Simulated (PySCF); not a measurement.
# From one method to the next for InCl, part 2 of 2

PySCF 2.14.0; each run moves one setting of the base script, with the edits that it forces. Earlier steps stand in the parts before.

## Step 5: MP2

Edit 3 changes step after the SCF: analyze → mp2; frozen orbitals: none → 9.

Input file input.py:

```python
from pyscf import gto, scf, mp

mol = gto.M(
    atom='In 0 0 0; Cl 0 0 2.124',
    basis='def2-svpd',
    ecp={'In': 'def2-svpd'},
    charge=0,
    spin=0,
    verbose=4,
)
mf = scf.RHF(mol)
mf.kernel()
mp.MP2(mf, frozen=9).kernel()
mf.dip_moment()
print('orbital energies (hartree):', mf.mo_energy[..., max(0, mol.nelec[1]-3):mol.nelec[0]+3].round(4))
```

Launch:

```
python input.py
```

Standard output, shortened:

```text
[lines on the frontier levels of each cycle are left out]
[... 36 set-up lines left out, the same as in an earlier log ...]
init E= -627.183543885643
cycle= 1 E= -648.310963711303  delta_E= -21.1  |g|= 1.18  |ddm|= 12.4
cycle= 2 E= -648.596860845776  delta_E= -0.286  |g|= 0.439  |ddm|= 4.15
cycle= 3 E= -648.624793121317  delta_E= -0.0279  |g|= 0.0273  |ddm|= 0.589
cycle= 4 E= -648.625284503987  delta_E= -0.000491  |g|= 0.00958  |ddm|= 0.114
cycle= 5 E= -648.625339978454  delta_E= -5.55e-05  |g|= 0.00315  |ddm|= 0.032
cycle= 6 E= -648.625349764707  delta_E= -9.79e-06  |g|= 0.000625  |ddm|= 0.0189
cycle= 7 E= -648.625350097852  delta_E= -3.33e-07  |g|= 0.000206  |ddm|= 0.00325
cycle= 8 E= -648.625350138851  delta_E= -4.1e-08  |g|= 3.89e-05  |ddm|= 0.00115
cycle= 9 E= -648.625350140048  delta_E= -1.2e-09  |g|= 7.01e-06  |ddm|= 0.000138
cycle= 10 E= -648.625350140097  delta_E= -4.89e-11  |g|= 8.95e-07  |ddm|= 4.42e-05
Extra cycle  E= -648.6253501401  delta_E= -2.73e-12  |g|= 3.2e-07  |ddm|= 4.36e-06
converged SCF energy = -648.6253501401

******** <class 'pyscf.mp.mp2.RMP2'> ********
nocc = 10, nmo = 50
frozen orbitals 9
E(RMP2) = -648.837705303373  E_corr = -0.212355163272683
E(SCS-RMP2) = -648.830935837085  E_corr = -0.205585696984651
E_corr(same-spin) = -0.0568159603183493
E_corr(oppo-spin) = -0.155539202954334
Dipole moment(X, Y, Z, Debye): -0.00000,  0.00000, -1.28925
orbital energies (hartree): [-0.4658 -0.4658 -0.3173  0.033   0.033   0.0541]
```

Run time: 1.2 s. Hardware: 1 thread, shared host.

Outcome: E(SCF) = -648.625350 Eh (no change), 10 cycles, E(MP2) − E(SCF) = -0.21236 Eh, μ = 1.29 D (of the SCF density).

## Step 6: Stability test

Edit 4 changes step after the SCF: analyze → stability.

Input file input.py:

```python
from pyscf import gto, scf

mol = gto.M(
    atom='In 0 0 0; Cl 0 0 2.124',
    basis='def2-svpd',
    ecp={'In': 'def2-svpd'},
    charge=0,
    spin=0,
    verbose=4,
)
mf = scf.RHF(mol)
mf.kernel()
mf.stability(internal=True, external=True)
mf.dip_moment()
print('orbital energies (hartree):', mf.mo_energy[..., max(0, mol.nelec[1]-3):mol.nelec[0]+3].round(4))
```

Launch:

```
python input.py
```

Standard output, shortened:

```text
[lines on the frontier levels of each cycle are left out]
[... 36 set-up lines left out, the same as in an earlier log ...]
init E= -627.183543885643
cycle= 1 E= -648.310963711303  delta_E= -21.1  |g|= 1.18  |ddm|= 12.4
cycle= 2 E= -648.596860845776  delta_E= -0.286  |g|= 0.439  |ddm|= 4.15
cycle= 3 E= -648.624793121317  delta_E= -0.0279  |g|= 0.0273  |ddm|= 0.589
cycle= 4 E= -648.625284503987  delta_E= -0.000491  |g|= 0.00958  |ddm|= 0.114
cycle= 5 E= -648.625339978454  delta_E= -5.55e-05  |g|= 0.00315  |ddm|= 0.032
cycle= 6 E= -648.625349764707  delta_E= -9.79e-06  |g|= 0.000625  |ddm|= 0.0189
cycle= 7 E= -648.625350097852  delta_E= -3.33e-07  |g|= 0.000206  |ddm|= 0.00325
cycle= 8 E= -648.625350138851  delta_E= -4.1e-08  |g|= 3.89e-05  |ddm|= 0.00115
cycle= 9 E= -648.625350140048  delta_E= -1.2e-09  |g|= 7.01e-06  |ddm|= 0.000138
cycle= 10 E= -648.625350140097  delta_E= -4.89e-11  |g|= 8.95e-07  |ddm|= 4.42e-05
Extra cycle  E= -648.6253501401  delta_E= -2.73e-12  |g|= 3.2e-07  |ddm|= 4.36e-06
converged SCF energy = -648.6253501401
rhf_internal: lowest eigs of H = [0.77868062 0.778687   0.97532483]
<class 'pyscf.scf.hf.RHF'> wavefunction is stable in the internal stability analysis
rhf_real2complex: lowest eigs of H = [0.13997126 0.13997351 0.22578737]
<class 'pyscf.scf.hf.RHF'> wavefunction is stable in the real -> complex stability analysis
rhf_external: lowest eigs of H = [0.03140307 0.03141373 0.15540604]
<class 'pyscf.scf.hf.RHF'> wavefunction is stable in the RHF/RKS -> UHF/UKS stability analysis
Dipole moment(X, Y, Z, Debye): -0.00000,  0.00000, -1.28925
orbital energies (hartree): [-0.4658 -0.4658 -0.3173  0.033   0.033   0.0541]
```

It took 2 s on 1 thread, shared host.

Outcome: E(SCF) = -648.625350 Eh (no change), 10 cycles, μ = 1.29 D, internal stable; real -> complex stable; RHF/RKS -> UHF/UKS stable.

## Step 7: Revpbe (RKS)

Edit 5 changes functional: none (Hartree–Fock) → revpbe; SCF type: RHF → RKS.

Input file input.py:

```python
from pyscf import gto, dft

mol = gto.M(
    atom='In 0 0 0; Cl 0 0 2.124',
    basis='def2-svpd',
    ecp={'In': 'def2-svpd'},
    charge=0,
    spin=0,
    verbose=4,
)
mf = dft.RKS(mol, xc='revpbe')
mf.kernel()
mf.mulliken_pop()
mf.dip_moment()
print('orbital energies (hartree):', mf.mo_energy[..., max(0, mol.nelec[1]-3):mol.nelec[0]+3].round(4))
```

Launch:

```
python input.py
```

Standard output:

```text
[... 36 set-up lines left out, the same as in an earlier log ...]
XC functionals = revpbe
    Y. Zhang and W. Yang.,  Phys. Rev. Lett. 80, 890 (1998)
    J. P. Perdew, K. Burke, and M. Ernzerhof.,  Phys. Rev. Lett. 77, 3865 (1996)
    J. P. Perdew, K. Burke, and M. Ernzerhof.,  Phys. Rev. Lett. 78, 1396 (1997)
[... 12 set-up lines left out, the same as in an earlier log ...]
init E= -629.480755740841
  HOMO = -0.703124209530613  LUMO = -0.561693385707619  gap/eV = 3.84853
cycle= 1 E= -649.266581178328  delta_E= -19.8  |g|= 2.06  |ddm|=   14
  HOMO = -0.0524644323072256  LUMO = -0.00739138921614023  gap/eV = 1.22650
cycle= 2 E= -646.464309729562  delta_E=  2.8  |g|= 4.25  |ddm|=   11
  HOMO = -0.244073157432467  LUMO = -0.0879059601910172  gap/eV = 4.24953
cycle= 3 E= -650.196626878968  delta_E= -3.73  |g|= 0.215  |ddm|= 8.25
  HOMO = -0.19794214305432  LUMO = -0.0668146426563801  gap/eV = 3.56816
cycle= 4 E= -650.203659005535  delta_E= -0.00703  |g|= 0.153  |ddm|= 0.56
  HOMO = -0.214374186159951  LUMO = -0.0736643132070086  gap/eV = 3.82891
cycle= 5 E= -650.209868737215  delta_E= -0.00621  |g|= 0.0366  |ddm|= 0.251
  HOMO = -0.216791842404945  LUMO = -0.0756095280454086  gap/eV = 3.84177
cycle= 6 E= -650.210457607313  delta_E= -0.000589  |g|= 0.00528  |ddm|= 0.086
  HOMO = -0.217295800147653  LUMO = -0.0760961252125805  gap/eV = 3.84224
cycle= 7 E= -650.210466579024  delta_E= -8.97e-06  |g|= 0.00188  |ddm|= 0.0115
  HOMO = -0.217147790008049  LUMO = -0.0759736075054951  gap/eV = 3.84155
cycle= 8 E= -650.210467771303  delta_E= -1.19e-06  |g|= 8.38e-05  |ddm|= 0.00231
  HOMO = -0.217130275628826  LUMO = -0.0759567551049615  gap/eV = 3.84153
cycle= 9 E= -650.210467773635  delta_E= -2.33e-09  |g|= 9.78e-06  |ddm|= 0.000227
  HOMO = -0.217131379130933  LUMO = -0.0759577933725991  gap/eV = 3.84153
cycle= 10 E= -650.210467773662  delta_E= -2.66e-11  |g|= 4.24e-07  |ddm|= 2.78e-05
  HOMO = -0.217131342328884  LUMO = -0.0759577789022537  gap/eV = 3.84153
Extra cycle  E= -650.210467773662  delta_E= -4.55e-13  |g|= 4.47e-07  |ddm|= 1.47e-06
converged SCF energy = -650.210467773662
 ** Mulliken pop  **
pop of  0 In 4s           2.60491
pop of  0 In 5s          -0.60081
pop of  0 In 6s           1.30235
pop of  0 In 7s           0.49519
pop of  0 In 8s           0.02297
pop of  0 In 4px          1.08404
pop of  0 In 4py          1.08404
pop of  0 In 4pz          1.07061
pop of  0 In 5px          0.91604
pop of  0 In 5py          0.91604
pop of  0 In 5pz          0.93349
pop of  0 In 6px          0.07703
pop of  0 In 6py          0.07703
pop of  0 In 6pz          0.36925
pop of  0 In 7px          0.00042
pop of  0 In 7py          0.00042
pop of  0 In 7pz          0.03873
pop of  0 In 4dxy         1.92269
pop of  0 In 4dyz         1.92297
pop of  0 In 4dz^2        1.92143
pop of  0 In 4dxz         1.92297
pop of  0 In 4dx2-y2      1.92269
pop of  0 In 5dxy         0.07784
pop of  0 In 5dyz         0.09528
pop of  0 In 5dz^2        0.09360
pop of  0 In 5dxz         0.09528
pop of  0 In 5dx2-y2      0.07784
pop of  0 In 6dxy        -0.00064
pop of  0 In 6dyz        -0.00864
pop of  0 In 6dz^2        0.00128
pop of  0 In 6dxz        -0.00864
pop of  0 In 6dx2-y2     -0.00064
pop of  1 Cl 1s           1.99935
pop of  1 Cl 2s           1.98264
pop of  1 Cl 3s           1.28637
pop of  1 Cl 4s           0.64673
pop of  1 Cl 5s           0.13051
pop of  1 Cl 2px          1.97621
pop of  1 Cl 2py          1.97621
pop of  1 Cl 2pz          1.97504
pop of  1 Cl 3px          0.72833
pop of  1 Cl 3py          0.72833
pop of  1 Cl 3pz          0.71394
pop of  1 Cl 4px          1.08620
pop of  1 Cl 4py          1.08620
pop of  1 Cl 4pz          0.94130
pop of  1 Cl 5px          0.11244
pop of  1 Cl 5py          0.11244
pop of  1 Cl 5pz          0.05121
pop of  1 Cl 3dxy         0.00004
pop of  1 Cl 3dyz         0.00384
pop of  1 Cl 3dz^2        0.01182
pop of  1 Cl 3dxz         0.00384
pop of  1 Cl 3dx2-y2      0.00004
pop of  1 Cl 4dxy         0.00006
pop of  1 Cl 4dyz         0.00585
pop of  1 Cl 4dz^2        0.00809
pop of  1 Cl 4dxz         0.00585
pop of  1 Cl 4dx2-y2      0.00006
 ** Mulliken atomic charges  **
charge of    0In =      0.57293
charge of    1Cl =     -0.57293
Dipole moment(X, Y, Z, Debye): -0.00000, -0.00000, -1.48788
orbital energies (hartree): [-0.2921 -0.2921 -0.2171 -0.076  -0.076  -0.0053]
```

Run time: 2.6 s. Hardware: 1 thread, shared host.

This run: E(SCF) = -650.210468 Eh, 10 cycles, μ = 1.49 D.

## Step 8: Comparison

What follows sums up all 2 parts.

| run | E(SCF) (hartree) | from base (eV) | cycles | gap (eV) | SCF dipole (D) | after the SCF |
| --- | --- | --- | --- | --- | --- | --- |
| base | -648.625350 | 0 | 10 | 9.53 | 1.29 | n/a |
| UHF | -648.625350 | 0.0000 | 11 | 9.53 | 1.29 | n/a |
| bp86 (RKS) | -650.404156 | not comparable | 10 | 3.86 | 1.45 | n/a |
| MP2 | -648.625350 | 0.0000 | 10 | 9.53 | 1.29 | MP2 correlation -5.778 eV, core frozen |
| stability test | -648.625350 | 0.0000 | 10 | 9.53 | 1.29 | stable |
| revpbe (RKS) | -650.210468 | not comparable | 10 | 3.84 | 1.49 | n/a |

Wall time on 1 thread, shared host, start-up included: base 1.1 s; UHF 1.1 s; bp86 (RKS) 2.5 s; MP2 1.2 s; stability test 2 s; revpbe (RKS) 2.6 s.

With UHF the SCF ends at the base energy. A lower total energy from another functional means nothing by itself.
